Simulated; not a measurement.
**YbI2, 3 atoms: a scaling test**

Aim: measure how long a single point at PBE takes on YbI2, and how the time changes with the share of the machine.

Program: an electronic-structure code (single point, PBE, plane waves PAW). Host: Arm Neoverse N1, 56 cores, 56 hardware threads, 90 GiB; it was booked for these runs alone, one at a time. Each run is timed once from launch to exit, start-up included.

## 1. The job

The cell holds 3 atoms in 135 Å³, with the atoms displaced at random so that no symmetry is left.

## 2. The reference run

input.yaml

```yaml
crystal:
  lattice:
    - [4.495698, 0.000000, 0.000000]
    - [-2.247849, 3.893389, 0.000000]
    - [0.000000, 0.000000, 7.697032]
  atoms:
    - { symbol: Yb, position: [-0.006911, -0.010092, 0.004034] }
    - { symbol: I, position: [0.325577, 0.658808, 0.769452] }
    - { symbol: I, position: [0.672479, 0.325552, 0.226746] }
kpoints:
  mp_grid: { grid: [5, 5, 3] }
basis: { ecutwfc: 800 }
hamiltonian:
  xc: pbe
scf:
  occupations: { method: fixed }
```

Command:

```console
$ taskset -c 8-63 dft run input.yaml --threads 32 --backend cpu --max-ram 64GiB --events-out ev --progress --plain --runs-dir out
```

The program printed:

```text
Engine: dft, aarch64-unknown-linux-gnu
Pseudopotentials: kind: paw
Pseudopotential: Yb, paw, valence charge 24, recommended cutoff 420 eV (normal), Yb.paw
Pseudopotential: I, paw, valence charge 17, recommended cutoff 420 eV (normal), I.paw
Functional definition: PBE
  exchange = pbe_x(kappa = kappa, mu = beta*pi^2/3)
  correlation = pbe_c(beta = beta)
Crystal: 3 atoms, lattice volume = 134.725 Å³
Basis set: ecut = 800 eV, 6965 PW (Γ)
Bands: 35, of which v1, the nominal top of the filled ones, is band 29 counted from 1 (28 counted from 0)
Symmetry: 1 space group operations
Space group: P1 (ITA 1), of the structure as read, at distance tolerance 5.1e-5 Å
k-points: 38 of 75 (time reversal used)
Non-local potential: Yb, projectors of the file, l = 0: 3, l = 1: 2, l = 2: 2, l = 3: 3
Non-local potential: I, projectors of the file, l = 0: 2, l = 1: 2, l = 2: 2, l = 3: 2
PAW form: soft (Blöchl's): semilocal exchange-correlation on the pseudo side does not see the compensation charge
PAW one-centre angular grid: Yb, 590 points (default); XC on 64 Gauss nodes
PAW one-centre angular grid: I, 590 points (default); XC on 64 Gauss nodes
Initial density: superposition of atomic densities (neutral atoms: chi_scale 0, normalization atom), corrected by the library's trained network
Initial wavefunctions: pseudopotential atomic-orbital guess
Functional: x = pbe(κ = 0.804, μ = 0.2195149727645171), c = pbe(β = 0.06672455060314922)
SCF iter   1: F=—  HF=-28825.396787 eV  |F-HF|=—  |Δ(HF+E_count)|=         —  Δρ=1.86e-3  dr2=4.91e-3  ethr=1.77e-3  ⟨swp⟩=5.5  Hψ=4667  notcnv=0  defer=128
preconditioner: auto → Resta (q_TF=auto, 2.371 Å⁻¹)  ε∞=8.2  [insulator: Δε(μ)=1.072 eV  Ē_g=6.546 eV  n_scr=34 (ndim 8)  ℏωp=17.5 eV  f_vac=0.249  ε∞_Penn≈8.2]
SCF iter   2: F=—  HF=-28825.388158 eV  |F-HF|=—  |Δ(HF+E_count)|=   8.63e-3  Δρ=1.09e-3  dr2=1.11e-3  ethr=8.47e-6  ⟨swp⟩=3.0  Hψ=3159  notcnv=0  defer=152
SCF iter   3: F=—  HF=-28825.386381 eV  |F-HF|=—  |Δ(HF+E_count)|=   1.78e-3  Δρ=7.61e-4  dr2=9.78e-4  ethr=1.92e-6  ⟨swp⟩=3.0  Hψ=2778  notcnv=0  defer=114
automatic band count: iteration 3 solves 34 bands in place of 35: the levels show a gap, and the empty bands left out lie too high to hold charge; the band table lists the bands solved (type scf.n_extra_bands for more)
SCF iter   4: F=—  HF=-28825.384659 eV  |F-HF|=—  |Δ(HF+E_count)|=   1.72e-3  Δρ=3.07e-4  dr2=1.74e-4  ethr=1.69e-6  ⟨swp⟩=2.0  Hψ=2453  notcnv=0  defer=114
SCF iter   5: F=—  HF=-28825.384338 eV  |F-HF|=—  |Δ(HF+E_count)|=   3.20e-4  Δρ=8.77e-5  dr2=1.75e-5  ethr=3.01e-7  ⟨swp⟩=2.1  Hψ=2348  notcnv=0  defer=114
SCF iter   6: F=—  HF=-28825.384391 eV  |F-HF|=—  |Δ(HF+E_count)|=   5.21e-5  Δρ=2.77e-5  dr2=2.01e-6  ethr=3.02e-8  ⟨swp⟩=2.0  Hψ=2377  notcnv=0  defer=53
SCF iter   7: F=—  HF=-28825.384391 eV  |F-HF|=—  |Δ(HF+E_count)|=   5.18e-7  Δρ=1.17e-5  dr2=4.72e-7  ethr=3.47e-9  ⟨swp⟩=2.0  Hψ=1503  notcnv=0  defer=59
SCF iter   8: F=-28825.384391 eV  HF=-28825.384391 eV  |F-HF|=7.43e-9  |Δ(HF+E_count)|=   2.01e-7  Δρ=4.76e-6  dr2=8.78e-8  ethr=2.32e-10  ⟨swp⟩=3.7  Hψ=3682  notcnv=0
SCF 1 converged in 8 iterations: F = -28825.384391 eV  dr2 = 8.78e-8
SCF converged after 8 iterations
Free energy (F): -28825.384391 eV
Harris-Foulkes:  -28825.384391 eV  (|F-HF|=7.43e-9)
Internal energy: -28825.384391 eV  (E = F + TS)
E sigma→0 (E₀):  -28825.384391 eV
Fermi energy:    7.024321 eV
--- Per-component energies (eV) ---
  E_band       = -871.355130
  E_kinetic    = 729.120837
  E_local      = -12988.026252  (includes V_loc(G=0)·N_el)
  E_nonlocal   = 382.389065
  E_hartree    = 6097.274590
  E_xc         = -418.035951
  E_vxc        = -458.711089  (∫ρ·V_xc dr)
  E_paw        = -16995.289158  (= ΣΔE_a)
  E_vpaw       = -730.685605  (= ΣTr[D̂ρ^β])
  E_aug_tail   = -0.000006  (compensation charges beyond the density's cutoff)
  E_ewald      = -5632.817516
  E_smearing   = -0.000000  (= −TS)
  E_closure    = -0.000000  (closes the sum)
  Σ components = -28825.384391   (vs F -28825.384391, Δ=0.00e0)
```

Wall time 2.2 s, CPU time 58 s, peak memory 2.2 GiB, 8 SCF iterations in all (32 threads).

Size of the job: 38 k-points, 6965 plane waves, 35 bands, 58 valence electrons, 1 symmetry operation.

Where the time went (the program's own counters):

| phase | seconds | share of the wall time |
| --- | --- | --- |
| diag | 1.5 | 67 % |
| complement_search | 0.18 | 8 % |
| density | 0.15 | 7 % |
| potential | 0.049 | 2 % |
| mixing | 0.014 | 1 % |

## 3. On 2 threads

input.yaml is that of step 2.

Command:

```console
$ taskset -c 8-63 dft run input.yaml --threads 2 --backend cpu --max-ram 64GiB --events-out ev --progress --plain --runs-dir out
```

The program printed:

```text
pinning: not binding workers (pin `auto` leaves the workers unbound: those that work in every phase are 16 at the most and take half of the cores in the planning thread's mask or fewer, and bound, runs started alike would share the same CPUs; alone on the mach
[... 7 set-up lines as earlier in the session ...]
Crystal: 3 atoms, lattice volume = 134.725 Å³
Basis set: ecut = 800 eV, 6965 PW (Γ)
Bands: 35, of which v1, the nominal top of the filled ones, is band 29 counted from 1 (28 counted from 0)
[... 2 set-up lines as earlier in the session ...]
k-points: 38 of 75 (time reversal used)
[... 8 set-up lines as earlier in the session ...]
SCF iter   1: F=—  HF=-28825.396787 eV  |F-HF|=—  |Δ(HF+E_count)|=         —  Δρ=1.86e-3  dr2=4.91e-3  ethr=1.77e-3  ⟨swp⟩=5.5  Hψ=4667  notcnv=0  defer=128
preconditioner: auto → Resta (q_TF=auto, 2.371 Å⁻¹)  ε∞=8.2  [insulator: Δε(μ)=1.072 eV  Ē_g=6.546 eV  n_scr=34 (ndim 8)  ℏωp=17.5 eV  f_vac=0.249  ε∞_Penn≈8.2]
SCF iter   2: F=—  HF=-28825.388158 eV  |F-HF|=—  |Δ(HF+E_count)|=   8.63e-3  Δρ=1.09e-3  dr2=1.11e-3  ethr=8.47e-6  ⟨swp⟩=3.0  Hψ=3159  notcnv=0  defer=152
SCF iter   3: F=—  HF=-28825.386383 eV  |F-HF|=—  |Δ(HF+E_count)|=   1.77e-3  Δρ=7.61e-4  dr2=9.78e-4  ethr=1.92e-6  ⟨swp⟩=3.0  Hψ=2778  notcnv=0  defer=114
automatic band count: iteration 3 solves 34 bands in place of 35: the levels show a gap, and the empty bands left out lie too high to hold charge; the band table lists the bands solved (type scf.n_extra_bands for more)
[... 2 lines left out ...]
SCF iter   6: F=—  HF=-28825.384391 eV  |F-HF|=—  |Δ(HF+E_count)|=   4.99e-5  Δρ=2.77e-5  dr2=2.01e-6  ethr=3.02e-8  ⟨swp⟩=2.0  Hψ=2377  notcnv=0  defer=53
SCF iter   7: F=—  HF=-28825.384391 eV  |F-HF|=—  |Δ(HF+E_count)|=   5.18e-7  Δρ=1.17e-5  dr2=4.72e-7  ethr=3.47e-9  ⟨swp⟩=2.0  Hψ=1503  notcnv=0  defer=59
SCF iter   8: F=-28825.384391 eV  HF=-28825.384391 eV  |F-HF|=7.43e-9  |Δ(HF+E_count)|=   2.01e-7  Δρ=4.76e-6  dr2=8.78e-8  ethr=2.32e-10  ⟨swp⟩=3.7  Hψ=3683  notcnv=0
SCF 1 converged in 8 iterations: F = -28825.384391 eV  dr2 = 8.78e-8
SCF converged after 8 iterations
Free energy (F): -28825.384391 eV
Harris-Foulkes:  -28825.384391 eV  (|F-HF|=7.43e-9)
Internal energy: -28825.384391 eV  (E = F + TS)
E sigma→0 (E₀):  -28825.384391 eV
Fermi energy:    7.024321 eV
--- Per-component energies (eV) ---
  E_band       = -871.355131
  E_kinetic    = 729.120838
  E_local      = -12988.026247  (includes V_loc(G=0)·N_el)
  E_nonlocal   = 382.389072
  E_hartree    = 6097.274585
  E_xc         = -418.035951
  E_vxc        = -458.711090  (∫ρ·V_xc dr)
  E_paw        = -16995.289167  (= ΣΔE_a)
  E_vpaw       = -730.685604  (= ΣTr[D̂ρ^β])
  E_aug_tail   = -0.000006  (compensation charges beyond the density's cutoff)
  E_ewald      = -5632.817516
  E_smearing   = -0.000000  (= −TS)
  E_closure    = 0.000000  (closes the sum)
  Σ components = -28825.384391   (vs F -28825.384391, Δ=0.00e0)
```

Wall time 24 s, CPU time 47 s, peak memory 0.74 GiB, 8 SCF iterations in all (2 threads).

## 4. Scaling over threads

| threads | wall time | speed-up | efficiency | CPU time |
| --- | --- | --- | --- | --- |
| 2 | 24 s | 1 | 100 % | 47 s |
| 32 | 2.2 s | 11 | 68 % | 58 s |

## 5. Results

| quantity | value |
| --- | --- |
| reference | 2.2 s on 32 threads |
| fastest over threads | 2.2 s on 32 |
| speed-up from 2 to 32 threads | 11 (68 % efficient) |

In words: Going from 2 to 32 threads cuts the time by a factor of 11, 68 % of the ideal. At a few seconds, start-up and serial parts weigh heavily. In the reference run the eigensolver takes 67 % of the time. The figures hold for this build, input and host.
